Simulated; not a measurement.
# InTe3: candidate structures, part 3 of 4

Aim: relax 2 candidate structures of InTe3 by the same steps and rank them by energy.

DFT PBE, scalar-relativistic, plane waves, PAW. The steps go on from the part before.

## Step 4: Full relaxation (candidate A)

The input, input.yaml:

```yaml
crystal:
  lattice:
    - [8.2973076822, 0.0, 0.0]
    - [-4.1486538411, 7.1856792358, 0.0]
    - [0.0, 0.0, 4.2447662757]
  atoms:
    - { symbol: In, position: [0.3333333333, 0.6666666667, 0.25] }
    - { symbol: In, position: [0.6666666667, 0.3333333333, 0.75] }
    - { symbol: Te, position: [0.3390116097, 0.1732869695, 0.25] }
    - { symbol: Te, position: [0.1657246402, 0.3390116097, 0.75] }
    - { symbol: Te, position: [0.8267130305, 0.1657246402, 0.25] }
    - { symbol: Te, position: [0.6609883903, 0.8267130305, 0.75] }
    - { symbol: Te, position: [0.8342753598, 0.6609883903, 0.25] }
    - { symbol: Te, position: [0.1732869695, 0.8342753598, 0.75] }
basis:
  ecutwfc: 420
kpoints:
  mp_grid: { grid: [6, 6, 8] }
hamiltonian:
  xc: pbe
scf:
  occupations: { method: gaussian, width: 0.1 }
output:
  forces: true
  stress: true
  eigenvalues: true
relax:
  adjacent_minimum: "off"
  f_tol: 0.01
  max_steps: 80
  cell: { stress_tol: 0.05 }
```

The log of the run:

```text
Warning: RAYON_NUM_THREADS=1 ignored (pool sized by the plan → 1); use --threads N
Engine: dft, aarch64-unknown-linux-gnu
Pseudopotentials: kind: paw
Pseudopotential: In, paw, valence charge 13, recommended cutoff 420 eV (normal), In.paw
Pseudopotential: Te, paw, valence charge 16, recommended cutoff 420 eV (normal), Te.paw
Functional definition: PBE
  parameter kappa = 0.804
  parameter beta = 0.06672455060314922
  exchange = pbe_x(kappa = kappa, mu = beta*pi^2/3)
  correlation = pbe_c(beta = beta)
Crystal: 8 atoms, lattice volume = 253.081 Å³
Basis set: ecut = 420 eV, 4911 PW (Γ), exchange–correlation on 120×120×60 points (8 copies of the dense FFT grid, shifted against one another)
Bands: 74, of which v1, the nominal top of the filled ones, is band 61 counted from 1 (60 counted from 0)
Symmetry: 12 space group operations
Space group: P63/m (ITA 176), of the structure as read, at distance tolerance 6.3e-5 Å
k-points: 40 of 288
Non-local potential: In, projectors of the file, l = 0: 2, l = 1: 2, l = 2: 2, l = 3: 2
Non-local potential: Te, projectors of the file, l = 0: 2, l = 1: 2, l = 2: 2, l = 3: 2
PAW form: soft (Blöchl's): semilocal exchange-correlation on the pseudo side does not see the compensation charge
PAW one-centre angular grid: In, 590 points (default); XC on 64 Gauss nodes
PAW one-centre angular grid: Te, 590 points (default); XC on 64 Gauss nodes
Initial density: superposition of atomic densities (neutral atoms: chi_scale 0, normalization atom), corrected by the library's trained network
Initial wavefunctions: pseudopotential atomic-orbital guess
Functional: x = pbe(κ = 0.804, μ = 0.2195149727645171), c = pbe(β = 0.06672455060314922)
SCF iter   1: F=—  HF=-53075.205267 eV  |F-HF|=—  |Δ(HF+E_count)|=         —  Δρ=1.64e-3  dr2=4.09e-3  ethr=1.77e-3  ⟨swp⟩=7.7  Hψ=11885  notcnv=0  defer=53
preconditioner: auto → Kerker (q_TF=auto, 2.416 Å⁻¹)  [metal: Δε(μ)=0.020 eV  Ē_g=11.224 eV  σ=0.100 eV  W_gap=0.11  n_scr=68 (ndim 8)  ℏωp=18.4 eV  f_vac=0.005  D(μ)=5.44/eV (n_scr^D=32)]
SCF iter   2: F=—  HF=-53075.201703 eV  |F-HF|=—  |Δ(HF+E_count)|=   3.56e-3  Δρ=1.03e-3  dr2=1.88e-3  ethr=3.35e-6  ⟨swp⟩=2.7  Hψ=5977  notcnv=0  defer=63
SCF iter   3: F=—  HF=-53075.203902 eV  |F-HF|=—  |Δ(HF+E_count)|=   2.20e-3  Δρ=4.23e-4  dr2=4.91e-4  ethr=1.54e-6  ⟨swp⟩=2.0  Hψ=3978  notcnv=0  defer=63
SCF iter   4: F=—  HF=-53075.204273 eV  |F-HF|=—  |Δ(HF+E_count)|=   3.71e-4  Δρ=1.68e-4  dr2=1.07e-4  ethr=4.02e-7  ⟨swp⟩=2.0  Hψ=3585  notcnv=0  defer=63
SCF iter   5: F=—  HF=-53075.204255 eV  |F-HF|=—  |Δ(HF+E_count)|=   1.81e-5  Δρ=3.61e-5  dr2=1.06e-5  ethr=8.75e-8  ⟨swp⟩=2.0  Hψ=5188  notcnv=0  defer=63
SCF iter   6: F=—  HF=-53075.204202 eV  |F-HF|=—  |Δ(HF+E_count)|=   5.29e-5  Δρ=3.16e-5  dr2=2.13e-6  ethr=8.67e-9  ⟨swp⟩=2.0  Hψ=3361  notcnv=0  defer=63
SCF iter   7: F=—  HF=-53075.204201 eV  |F-HF|=—  |Δ(HF+E_count)|=   4.57e-7  Δρ=1.12e-5  dr2=4.55e-7  ethr=1.75e-9  ⟨swp⟩=2.0  Hψ=3749  notcnv=0  defer=63
SCF iter   8: F=-53075.204201 eV  HF=-53075.204201 eV  |F-HF|=2.10e-9  |Δ(HF+E_count)|=   1.26e-7  Δρ=2.56e-6  dr2=2.61e-8  ethr=8.20e-11  ⟨swp⟩=11.7  Hψ=14051  notcnv=0
SCF 1 converged in 8 iterations: F = -53075.204201 eV  dr2 = 2.61e-8
relax step   1: F+E_penalty+E_count = -53075.20420112 eV  Δ(F+E_penalty+E_count) = +0.000e0 eV  max|allowed force component| = 6.616e-2 eV/Å  Δτ_max = 0.0000 Å  P = -0.240 GPa  Ω = 253.081 Å³  (8 SCF iters, dr2 threshold 1.00e-7 eV, accepted)
Crystal: 8 atoms, lattice volume = 251.829 Å³
Initial density: handed on by an earlier stage of this run
Initial wavefunctions: those handed on with the density
iter 1 solved again at ethr=3.13e-6 eV; its pass at ethr=3.10e-3 eV (dr2=3.82e-3 eV) is discarded
SCF iter   1: F=—  HF=-53075.211301 eV  |F-HF|=—  |Δ(HF+E_count)|=         —  Δρ=8.38e-4  dr2=3.81e-3  ethr=3.13e-6  ⟨swp⟩=2.2  Hψ=16801  notcnv=0
preconditioner: auto → Kerker (q_TF=auto, 2.418 Å⁻¹)  [metal: Δε(μ)=0.057 eV  Ē_g=11.252 eV  σ=0.100 eV  W_gap=0.31  n_scr=68 (ndim 8)  ℏωp=18.4 eV  f_vac=0.004  D(μ)=5.34/eV (n_scr^D=32)]
SCF iter   2: F=—  HF=-53075.210882 eV  |F-HF|=—  |Δ(HF+E_count)|=   4.19e-4  Δρ=5.05e-4  dr2=1.55e-3  ethr=3.12e-6  ⟨swp⟩=1.0  Hψ=2960  notcnv=0
SCF iter   3: F=—  HF=-53075.210719 eV  |F-HF|=—  |Δ(HF+E_count)|=   1.63e-4  Δρ=1.03e-4  dr2=7.60e-5  ethr=1.27e-6  ⟨swp⟩=2.3  Hψ=3902  notcnv=0
SCF iter   4: F=—  HF=-53075.210645 eV  |F-HF|=—  |Δ(HF+E_count)|=   7.39e-5  Δρ=3.92e-5  dr2=1.38e-5  ethr=6.23e-8  ⟨swp⟩=2.0  Hψ=3400  notcnv=0
SCF iter   5: F=—  HF=-53075.210647 eV  |F-HF|=—  |Δ(HF+E_count)|=   1.31e-6  Δρ=1.56e-5  dr2=2.03e-6  ethr=1.13e-8  ⟨swp⟩=2.0  Hψ=3688  notcnv=0
SCF iter   6: F=-53075.210647 eV  HF=-53075.210647 eV  |F-HF|=1.84e-8  |Δ(HF+E_count)|=   5.05e-7  Δρ=5.35e-6  dr2=1.50e-7  ethr=6.56e-10  ⟨swp⟩=8.1  Hψ=12562  notcnv=0
SCF 2 converged in 6 iterations: F = -53075.210647 eV  dr2 = 1.50e-7
relax step   2: F+E_penalty+E_count = -53075.21064703 eV  Δ(F+E_penalty+E_count) = -6.446e-3 eV  max|allowed force component| = 1.321e-2 eV/Å  Δτ_max = 0.0287 Å  P = +0.321 GPa  Ω = 251.829 Å³  energy of the carried Pulay correction = +2.292e-4 eV  (6 SCF iters, dr2 threshold 8.00e-7 eV, accepted)
Crystal: 8 atoms, lattice volume = 253.462 Å³
Basis set: ecut = 420 eV, 4947 PW (Γ), exchange–correlation on 120×120×60 points (8 copies of the dense FFT grid, shifted against one another)
iter 1 solved again at ethr=5.72e-7 eV; its pass at ethr=3.10e-3 eV (dr2=6.97e-4 eV) is discarded
SCF iter   1: F=—  HF=-53075.213216 eV  |F-HF|=—  |Δ(HF+E_count)|=         —  Δρ=2.16e-4  dr2=5.40e-4  ethr=5.72e-7  ⟨swp⟩=3.0  Hψ=14115  notcnv=0
preconditioner: auto → Kerker (q_TF=auto, 2.415 Å⁻¹)  [metal: Δε(μ)=0.056 eV  Ē_g=11.214 eV  σ=0.100 eV  W_gap=0.30  n_scr=68 (ndim 8)  ℏωp=18.4 eV  f_vac=0.006  D(μ)=5.46/eV (n_scr^D=32)]
SCF iter   2: F=—  HF=-53075.213195 eV  |F-HF|=—  |Δ(HF+E_count)|=   2.15e-5  Δρ=1.47e-4  dr2=2.85e-4  ethr=4.43e-7  ⟨swp⟩=1.0  Hψ=2960  notcnv=0
SCF iter   3: F=—  HF=-53075.213146 eV  |F-HF|=—  |Δ(HF+E_count)|=   4.89e-5  Δρ=3.50e-5  dr2=1.72e-5  ethr=2.34e-7  ⟨swp⟩=2.0  Hψ=3321  notcnv=0
SCF iter   4: F=—  HF=-53075.213144 eV  |F-HF|=—  |Δ(HF+E_count)|=   1.45e-6  Δρ=1.49e-5  dr2=1.31e-6  ethr=1.41e-8  ⟨swp⟩=2.0  Hψ=3615  notcnv=0
SCF iter   5: F=-53075.213145 eV  HF=-53075.213145 eV  |F-HF|=2.50e-8  |Δ(HF+E_count)|=   4.10e-7  Δρ=5.55e-6  dr2=2.51e-7  ethr=6.56e-10  ⟨swp⟩=8.1  Hψ=12611  notcnv=0
SCF 3 converged in 5 iterations: F = -53075.213145 eV  dr2 = 2.51e-7
relax step   3: F+E_penalty+E_count = -53075.21314488 eV  Δ(F+E_penalty+E_count) = -2.498e-3 eV  max|allowed force component| = 3.326e-3 eV/Å  Δτ_max = 0.0029 Å  P = -0.030 GPa  Ω = 253.462 Å³  energy of the carried Pulay correction = -6.960e-5 eV  (5 SCF iters, dr2 threshold 8.00e-7 eV, accepted)
Initial wavefunctions: pseudopotential atomic-orbital guess (no wavefunctions were taken with the density)
iter 1 solved again at ethr=2.35e-7 eV; its pass at ethr=3.10e-3 eV (dr2=2.86e-4 eV) is discarded
SCF iter   1: F=—  HF=-53075.212848 eV  |F-HF|=—  |Δ(HF+E_count)|=         —  Δρ=1.06e-4  dr2=8.59e-7  ethr=2.35e-7  ⟨swp⟩=3.4  Hψ=19620  notcnv=0
preconditioner: auto → Kerker (q_TF=auto, 2.415 Å⁻¹)  [metal: Δε(μ)=0.056 eV  Ē_g=11.217 eV  σ=0.100 eV  W_gap=0.31  n_scr=68 (ndim 8)  ℏωp=18.4 eV  f_vac=0.005  D(μ)=5.43/eV (n_scr^D=32)]
SCF iter   2: F=—  HF=-53075.213098 eV  |F-HF|=—  |Δ(HF+E_count)|=   2.50e-4  Δρ=5.38e-5  dr2=3.14e-7  ethr=7.04e-10  ⟨swp⟩=2.2  Hψ=5303  notcnv=0
SCF iter   3: F=—  HF=-53075.213207 eV  |F-HF|=—  |Δ(HF+E_count)|=   1.09e-4  Δρ=2.49e-6  dr2=5.37e-8  ethr=2.57e-10  ⟨swp⟩=2.0  Hψ=3499  notcnv=0
SCF iter   4: F=—  HF=-53075.213207 eV  |F-HF|=—  |Δ(HF+E_count)|=   5.21e-8  Δρ=1.29e-6  dr2=1.11e-8  ethr=4.40e-11  ⟨swp⟩=2.0  Hψ=3746  notcnv=0
SCF iter   5: F=—  HF=-53075.213207 eV  |F-HF|=—  |Δ(HF+E_count)|=   2.13e-8  Δρ=3.96e-7  dr2=8.95e-10  ethr=9.13e-12  ⟨swp⟩=2.0  Hψ=3812  notcnv=0
SCF iter   6: F=—  HF=-53075.213207 eV  |F-HF|=—  |Δ(HF+E_count)|=  3.86e-10  Δρ=1.61e-7  dr2=1.59e-10  ethr=1.00e-12  ⟨swp⟩=2.0  Hψ=3159  notcnv=0
SCF iter   7: F=-53075.213207 eV  HF=-53075.213207 eV  |F-HF|=1.46e-11  |Δ(HF+E_count)|=  2.91e-11  Δρ=6.27e-8  dr2=6.08e-12  ethr=1.00e-12  ⟨swp⟩=6.0  Hψ=10137  notcnv=0
SCF 4 converged in 7 iterations: F = -53075.213207 eV  dr2 = 6.08e-12
relax step   4: F+E_penalty+E_count = -53075.21320742 eV  Δ(F+E_penalty+E_count) = -6.254e-5 eV  max|allowed force component| = 3.322e-3 eV/Å  Δτ_max = 0.0000 Å  P = -0.030 GPa  Ω = 253.462 Å³  stress off target by 3.94e-2 GPa  SCF on the basis re-selected at this cell (its energy is not comparable with the rows above)  (7 SCF iters)
basis re-selected at this cell: Δ(F+E_penalty+E_count) = -6.254e-5 eV, ΔP = -0.000 GPa vs the last step (what re-selecting the basis moved, of the pressure what is left beyond the Pulay correction that the steps carried, after the strain that the cell walked since its last selection, with what the two solves' SCF thresholds leave and, on support functions, any second-order correction that the steps lacked; it is no measure of the basis error at this ecutwfc). This SCF's stress stands 3.94e-2 GPa from its target on what of the cell is left free (relax.cell.stress_tol is 5.00e-2 GPa) and its largest allowed force component is 3.32e-3 eV/Å (relax.f_tol is 1.00e-2 eV/Å): within both
SCF converged after 7 iterations
Free energy (F): -53075.213207 eV
Harris-Foulkes:  -53075.213207 eV  (|F-HF|=1.46e-11)
Internal energy: -53075.186066 eV  (E = F + TS)
E sigma→0 (E₀):  -53075.199637 eV
Entropy (-TS):   -0.027141 eV (-3.393 meV/atom)
Fermi energy:    9.114714 eV
--- Per-component energies (eV) ---
  E_band       = -1620.301630
  E_kinetic    = 1560.886014
  E_local      = -9632.138494  (includes V_loc(G=0)·N_el)
  E_nonlocal   = -1129.728414
  E_hartree    = 5638.822898
  E_xc         = -1174.817983
  E_vxc        = -820.741434  (∫ρ·V_xc dr)
  E_paw        = -36277.389042  (= ΣΔE_a)
  E_vpaw       = -2876.224290  (= ΣTr[D̂ρ^β])
  E_aug_tail   = -0.001036  (compensation charges beyond the density's cutoff)
  E_ewald      = -12060.820009
  E_smearing   = -0.027141  (= −TS)
  E_closure    = -0.000000  (closes the sum)
  Σ components = -53075.213207   (vs F -53075.213207, Δ=0.00e0)
--- Forces (eV/Å), atoms counted from 1 ---
  atom   1  In    -0.00000000    -0.00000000    -0.00000000
  atom   2  In     0.00000000     0.00000000     0.00000000
  atom   3  Te     0.00127392    -0.00310051     0.00000000
  atom   4  Te     0.00332208    -0.00044701     0.00000000
  atom   5  Te     0.00204816     0.00265350    -0.00000000
  atom   6  Te    -0.00127392     0.00310051    -0.00000000
  atom   7  Te    -0.00332208     0.00044701    -0.00000000
  atom   8  Te    -0.00204816    -0.00265350     0.00000000
  max |Σ_I F_I| component: 3.04e-18 eV/Å
--- Stress (GPa, compression-positive) ---
       -0.039391       0.000000       0.000000
       -0.000000      -0.039391       0.000000
        0.000000       0.000000      -0.010993
  P = ⅓ Tr σ = -0.0299 GPa (-0.299 kbar)
--- Band table (eV; the first three rows and the last of 40) ---
  k-point 0: bands = ["-28.0514", "-28.0372", "-28.0372", "-28.0337", "-28.0293", "-28.0293", "-28.0198", "-28.0198", "-28.0153", "-28.0063", "-28.0063", "-27.9859", "-27.9669", "-27.9644", "-27.9642", "-27.9642", "-27.9546", "-27.9546", "-27.9528", "-27.9528", "-27.9468", "-27.9407", "-27.9400", "-27.9400", "-27.9351", "-27.9339", "-27.9339", "-27.9257", "-27.9257", "-27.9239", "-5.3239", "-5.3239", "-5.3089", "-5.3089", "-5.3011", "-5.2978", "-5.2929", "-5.2929", "-5.2913", "-5.2913", "-3.9032", "-2.7505", "-2.7505", "-1.3075", "-1.3075", "-0.9017", "2.8061", "4.6852", "5.6058", "5.7526", "6.1033", "6.1033", "6.4760", "6.4760", "7.0712", "7.0712", "8.0148", "8.0148", "8.4852", "8.9603", "8.9603", "9.1529", "9.3692", "9.3692", "10.5013", "11.3895", "12.3407", "12.3407", "12.3499", "12.6739", "12.6739", "12.7688", "13.0432", "14.2087"]
  k-point 1: bands = ["-28.0494", "-28.0363", "-28.0363", "-28.0328", "-28.0286", "-28.0286", "-28.0197", "-28.0197", "-28.0158", "-28.0074", "-28.0074", "-27.9902", "-27.9659", "-27.9659", "-27.9645", "-27.9634", "-27.9560", "-27.9560", "-27.9507", "-27.9507", "-27.9472", "-27.9401", "-27.9396", "-27.9396", "-27.9361", "-27.9334", "-27.9334", "-27.9258", "-27.9258", "-27.9244", "-5.3253", "-5.3253", "-5.3089", "-5.3089", "-5.2976", "-5.2976", "-5.2965", "-5.2965", "-5.2935", "-5.2902", "-3.7934", "-2.6571", "-2.6571", "-1.2795", "-1.2795", "-0.9479", "2.9418", "3.9409", "5.3981", "5.3981", "5.7371", "6.4845", "6.4845", "6.6169", "7.3561", "7.5122", "7.5122", "7.8271", "7.8271", "8.2894", "8.2894", "9.3343", "9.9149", "10.1774", "10.1774", "10.9093", "12.7737", "12.7737", "13.0273", "13.0273", "13.1038", "13.3786", "13.5856", "13.7938"]
  k-point 2: bands = ["-28.0435", "-28.0338", "-28.0338", "-28.0302", "-28.0270", "-28.0270", "-28.0195", "-28.0195", "-28.0172", "-28.0106", "-28.0106", "-27.9996", "-27.9681", "-27.9681", "-27.9604", "-27.9601", "-27.9593", "-27.9593", "-27.9483", "-27.9468", "-27.9468", "-27.9402", "-27.9392", "-27.9392", "-27.9375", "-27.9322", "-27.9322", "-27.9263", "-27.9263", "-27.9262", "-5.3321", "-5.3321", "-5.3178", "-5.3178", "-5.3039", "-5.3039", "-5.3011", "-5.3011", "-5.2753", "-5.2723", "-3.4698", "-2.3921", "-2.3921", "-1.2438", "-1.2438", "-1.1620", "3.2373", "3.3485", "4.5154", "4.5154", "5.9034", "5.9034", "5.9155", "6.1294", "7.3780", "7.3780", "7.4687", "7.9466", "7.9466", "8.0504", "8.8724", "8.8724", "9.8555", "10.3820", "10.3820", "10.6032", "12.4232", "12.4232", "12.7484", "13.2579", "13.2579", "13.8409", "14.7424", "14.7424"]
  k-point 39: bands = ["-28.0261", "-28.0261", "-28.0259", "-28.0259", "-28.0235", "-28.0235", "-28.0227", "-28.0227", "-28.0189", "-28.0189", "-28.0188", "-28.0188", "-27.9667", "-27.9667", "-27.9658", "-27.9658", "-27.9538", "-27.9538", "-27.9500", "-27.9500", "-27.9411", "-27.9411", "-27.9405", "-27.9405", "-27.9309", "-27.9309", "-27.9296", "-27.9296", "-27.9286", "-27.9286", "-5.3439", "-5.3439", "-5.3430", "-5.3430", "-5.3027", "-5.3027", "-5.3025", "-5.3025", "-5.2481", "-5.2481", "-1.9977", "-1.9977", "-1.9638", "-1.9638", "-1.6221", "-1.6221", "3.1296", "3.1296", "4.3904", "4.3904", "5.5562", "5.5562", "6.1110", "6.1110", "6.6731", "6.6731", "6.6764", "6.6764", "7.7599", "7.7599", "8.1966", "8.1966", "9.3942", "9.3942", "11.2847", "11.2847", "12.5994", "12.5994", "13.4891", "13.4891", "14.5386", "14.5386", "15.5745", "15.5745"]
--- Relaxed structure (3 steps of the walk, 3 accepted, 1 SCFs on fresh bases) ---
  F+E_penalty+E_count = -53075.21320742 eV   max|allowed force component| = 3.322e-3 eV/Å   (the final SCF, on the basis selected at the relaxed cell)
  cell:  # Å, volume = 253.4625 Å³
    - [8.333936674383919, -6.924674627553364e-19, 8.78376769890905e-19]
    - [-4.1669683371919595, 7.217400873547275, -4.391883849454522e-19]
    - [4.493631227139048e-19, 1.7232438471095614e-34, 4.213884975603742]
  atoms:
    - { symbol: In, position: [0.3333333333333333, 0.6666666666666667, 0.24999999999999997] }
    - { symbol: In, position: [0.6666666666666667, 0.3333333333333333, 0.75] }
    - { symbol: Te, position: [0.3359725809621054, 0.1690588490945232, 0.24999999999999997] }
    - { symbol: Te, position: [0.16691373186758227, 0.33597258096210547, 0.75] }
    - { symbol: Te, position: [0.8309411509054768, 0.1669137318675822, 0.24999999999999997] }
    - { symbol: Te, position: [0.6640274190378945, 0.8309411509054769, 0.75] }
    - { symbol: Te, position: [0.8330862681324179, 0.6640274190378948, 0.24999999999999997] }
    - { symbol: Te, position: [0.16905884909452315, 0.8330862681324178, 0.75] }
```

Run time: 3.9 min. Hardware: 1 thread of an Arm CPU, shared host; peak memory 0.83 GiB.

The steps of the relaxation:

```
step  energy from step 1 (eV/cell)  largest force component (eV/Å)  pressure (GPa)  volume (Å³)
   1                        0.0000                          0.0662           -0.24       253.08
   2                       -0.0064                          0.0132            0.32       251.83
   3                       -0.0089                          0.0033           -0.03       253.46
   4                       -0.0090                          0.0033           -0.03       253.46
```

Step 1 is the start. Step 4 repeats the geometry before it on a plane-wave basis chosen anew for that cell, so its energy need not be comparable with the rows above.

|  | before | after | change |
| --- | --- | --- | --- |
| a (Å) | 8.297 | 8.334 | +0.4 % |
| b (Å) | 8.297 | 8.334 | +0.4 % |
| c (Å) | 4.245 | 4.214 | -0.7 % |
| volume (Å³/atom) | 31.64 | 31.68 | +0.2 % |
| shortest distance (Å) | 3.170 | 3.184 | +0.4 % |
| space group (0.01 Å) | P6_3/m | P6_3/m | same |

Forces and stress were held to the start's 12 operations: a distortion of lower symmetry was not tested.

[end of part 3 of 4]
